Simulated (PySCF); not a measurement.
# InClF2 (SMILES [F][In]([F])[Cl]) at BP86/def2-TZVPPD (core potential)

What is the vertical ionisation energy of InClF2 at BP86/def2-TZVPPD (core potential)? Input form: a Python script.

The results are computed with PySCF 2.14.0.

4 further runs of the same task are left out: 2 that didn't finish, 2 set aside as unsound or not needed.

### 1 Starting point

The species is InClF2 (4 atoms), meant as a singlet with charge 0. SMILES: `[F][In]([F])[Cl]`. The coordinates come from a PBE0-D4/def2-TZVP relaxation.

Bond lengths: F1–In2 1.923 Å, In2–F3 1.923 Å, In2–Cl4 2.277 Å. Angles: F1–In2–F3 114.8°, F1–In2–Cl4 122.6°, F3–In2–Cl4 122.6°.

### 2 The energy at BP86/def2-TZVPPD (core potential)

The input, run.py:

```python
# [F][In]([F])[Cl]
from pyscf import gto, dft

mol = gto.M(
    atom=[
    ('F', (0.588200, 0.614600, 1.749600)),
    ('In', (0.046700, -0.040500, 0.025100)),
    ('F', (0.831500, -1.720700, -0.482100)),
    ('Cl', (-1.410900, 1.086300, -1.312800)),
],
    max_memory=1860,
    verbose=3,
    charge=0,
    ecp={'In': 'def2-svp'},
    basis='def2-tzvppd',
)

calc0 = dft.RKS(mol)
calc0.xc = 'bp86'
calc0.grids.level = 4
calc0.conv_tol = 1e-10
calc0.kernel()
if not calc0.converged:
    calc0 = calc0.newton().run(calc0.mo_coeff, calc0.mo_occ)

e_final = calc0.e_tot
print(f'total energy: {e_final:.8f} hartree')
```

Command:

```
$ OMP_NUM_THREADS=1 python run.py
```

What it wrote:

```text
converged SCF energy = -850.388102309328
total energy: -850.38810231 hartree
```

Wall time 36 s (1 thread of Arm Neoverse V1, shared host); peak memory 1.8 GiB.

### 3 The doublet cation, same level

The input, mol.xyz:

```xyz
4
ClF2In
F      0.588200     0.614600     1.749600
In     0.046700    -0.040500     0.025100
F      0.831500    -1.720700    -0.482100
Cl    -1.410900     1.086300    -1.312800
```

The input, calc.py:

```python
from pyscf import gto, dft

mol = gto.Mole()
mol.atom = 'mol.xyz'
mol.ecp = {'In': 'def2-svp'}
mol.charge = 1
mol.spin = 1
mol.basis = 'def2-tzvppd'
mol.max_memory = 1860
mol.verbose = 3
mol.build()

mf = dft.UKS(mol)
mf.xc = 'bp86'
mf.conv_tol = 1e-10
mf.grids.level = 4
mf.kernel()
if not mf.converged:
    mf = mf.newton().run(mf.mo_coeff, mf.mo_occ)

etot = mf.e_tot
print('E(%s) = %.9f' % ('BP86', etot))
```

Command:

```
$ OMP_NUM_THREADS=1 python calc.py
```

What it wrote:

```text
WARN: HOMO -0.606550170328706 >= LUMO -0.606550170328709

converged SCF energy = -849.946675581084  <S^2> = 0.75297341  2S+1 = 2.0029712
E(BP86) = -849.946675581
```

It took 1.8 min on 1 thread of Arm Neoverse V1, shared host; peak memory 1.8 GiB.

### 4 What came out

Level: BP86/def2-TZVPPD (core potential).

| quantity | value |
| --- | --- |
| singlet InClF2: total energy | -850.38810 Eh |
| singlet InClF2: dipole moment | 1.17 D |
| singlet InClF2: HOMO energy | -8.57 eV |
| singlet InClF2: LUMO energy | -4.29 eV |
| singlet InClF2: HOMO–LUMO gap | 4.29 eV |
| doublet cation: total energy | -849.94668 Eh |
| doublet cation: HOMO energy (highest over α and β) | -15.36 eV |
| doublet cation: LUMO energy (lowest over α and β) | -15.25 eV |
| doublet cation: ⟨S²⟩ | 0.753 |
| vertical ionisation energy (to the doublet cation) | 12.012 eV |

Removing an electron at fixed nuclei costs 12.01 eV (1159 kJ/mol). −ε(HOMO) before ionisation, 8.57 eV, is 3.44 eV below this ionisation energy. Mulliken charges (singlet InClF2) run from -0.47 on F1 to +1.29 on In2; in a basis this large or diffuse they mean little. Mulliken charges (doublet cation) run from -0.28 on F1 to +1.47 on In2; in a basis this large or diffuse they mean little.
